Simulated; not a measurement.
# Mg2H: one candidate structure, part 2 of 2

Where does Mg2H go from the start given, Li2Pt type (P6/mmm, No. 191)?

DFT PBE, scalar-relativistic, plane waves, PAW.

### 4 Relaxing cell and atoms

The input, input.yaml:

```yaml
crystal:
  lattice:
    - [4.8887532781, 0.0, 0.0]
    - [-2.4443766391, 4.2337845317, 0.0]
    - [0.0, 0.0, 2.9266924248]
  atoms:
    - { symbol: Mg, position: [0.3333333333, 0.6666666667, 0.5] }
    - { symbol: Mg, position: [0.6666666667, 0.3333333333, 0.5] }
    - { symbol: H, position: [0.0, 0.0, 0.0] }
basis:
  ecutwfc: 420
kpoints:
  mp_grid: { grid: [12, 12, 16] }
hamiltonian:
  xc: pbe
scf:
  occupations: { method: gaussian, width: 0.1 }
output:
  forces: true
  stress: true
  eigenvalues: true
relax:
  adjacent_minimum: "off"
  f_tol: 0.01
  max_steps: 80
  cell: { stress_tol: 0.05 }
```

On the command line:

```console
> dft run input.yaml --threads 1 --pin off --max-ram 2560MiB --backend cpu --events-out ev --progress --plain --runs-dir out
```

The program printed, cut to the lines that bear on the results:

```text
Warning: RAYON_NUM_THREADS=1 ignored (pool sized by the plan → 1); use --threads N
[...]
Pseudopotentials: kind: paw
Pseudopotential: Mg, paw, valence charge 10, recommended cutoff 420 eV (normal), Mg.paw
Pseudopotential: H, paw, valence charge 1, recommended cutoff 420 eV (normal), H.paw
Functional definition: PBE
[...]
Crystal: 3 atoms, lattice volume = 60.576 Å³
Basis set: ecut = 420 eV, 1179 PW (Γ), exchange–correlation on 72×72×40 points (8 copies of the dense FFT grid, shifted against one another)
Bands: 15, of which v1, the nominal top of the filled ones, is band 11 counted from 1 (10 counted from 0)
Symmetry: 24 space group operations
Space group: P6/mmm (ITA 191), of the structure as read, at distance tolerance 3.9e-5 Å
k-points: 171 of 2304
[...]
SCF iter   1: F=—  HF=-3861.079466 eV  |F-HF|=—  |Δ(HF+E_count)|=         —  Δρ=3.88e-3  dr2=1.97e-2  ethr=1.77e-3  ⟨swp⟩=5.3  Hψ=12997  notcnv=0
[...]
       -0.000000       0.048056       0.000000
        0.000000       0.000000       0.023296
  P = ⅓ Tr σ = 0.0398 GPa (0.398 kbar)
--- Band table (eV; the first three rows and the last of 171) ---
  k-point 0: bands = ["-72.8212", "-72.8134", "-39.6027", "-39.6027", "-39.5613", "-39.5613", "-39.5459", "-39.5381", "-2.8864", "3.4476", "4.5760", "4.5760", "5.5391", "6.3638", "6.3638"]
[...]
--- Relaxed structure (2 steps of the walk, 2 accepted, 1 SCFs on fresh bases) ---
  F+E_penalty+E_count = -3861.07663967 eV   max|allowed force component| = 2.159e-17 eV/Å   (the final SCF, on the basis selected at the relaxed cell)
  cell:  # Å, volume = 60.7964 Å³
    - [4.895972387502609, 2.8910105328800794e-11, -1.147633249943522e-30]
    - [-2.4479861937763414, 4.240036463789953, -1.6842056619122686e-19]
    - [4.305637920301046e-34, -1.1642425153316684e-19, 2.9286625840837353]
  atoms:
    - { symbol: Mg, position: [0.3333333333333334, 0.6666666666666667, 0.5] }
    - { symbol: Mg, position: [0.6666666666666667, 0.3333333333333334, 0.5] }
    - { symbol: H, position: [4.263832030580825e-36, -2.211298043597329e-35, 0.0] }
```

It took 29 s on 1 thread of Arm Neoverse V1, shared host; peak memory 0.41 GiB.

Step by step:

```
step  energy from step 1 (eV/cell)  largest force component (eV/Å)  pressure (GPa)  volume (Å³)
   1                        0.0000                          0.0000            0.13        60.58
   2                       -0.0001                          0.0000            0.04        60.80
   3                       -0.0001                          0.0000            0.04        60.80
```

Step 1 is the start. Step 3 repeats the geometry before it on a plane-wave basis chosen anew for that cell, so its energy need not be comparable with the rows above.

|  | before | after | change |
| --- | --- | --- | --- |
| a (Å) | 4.889 | 4.896 | +0.1 % |
| b (Å) | 4.889 | 4.896 | +0.1 % |
| c (Å) | 2.927 | 2.929 | +0.1 % |
| volume (Å³/atom) | 20.19 | 20.27 | +0.4 % |
| shortest distance (Å) | 2.823 | 2.827 | +0.1 % |
| space group (0.01 Å) | P6/mmm | P6/mmm | same |

The run keeps the 24 symmetry operations of the start, so it could not have lowered the symmetry.

### 5 Results

This closing draws on all 2 parts. Changes of volume or cell count from the first structure of part 1.

Formation energies count from the elements, computed with the same settings in runs not shown here.

| quantity | value |
| --- | --- |
| cell | a = 4.896 Å, b = 4.896 Å, c = 2.929 Å, α = 90.00°, β = 90.00°, γ = 120.00° |
| space group | P6/mmm (No. 191) |
| volume | 20.27 Å³/atom |
| gap on the mesh | none (metal) |
| formation energy from the elements | +0.800 eV/atom |

**Reading.** The space group stayed P6/mmm, and from the first guess the volume went from 14.62 to 20.27 Å³/atom. The formation energy of +0.80 eV/atom is positive, so the elements lie lower than this structure; another structure of the compound can lie lower.
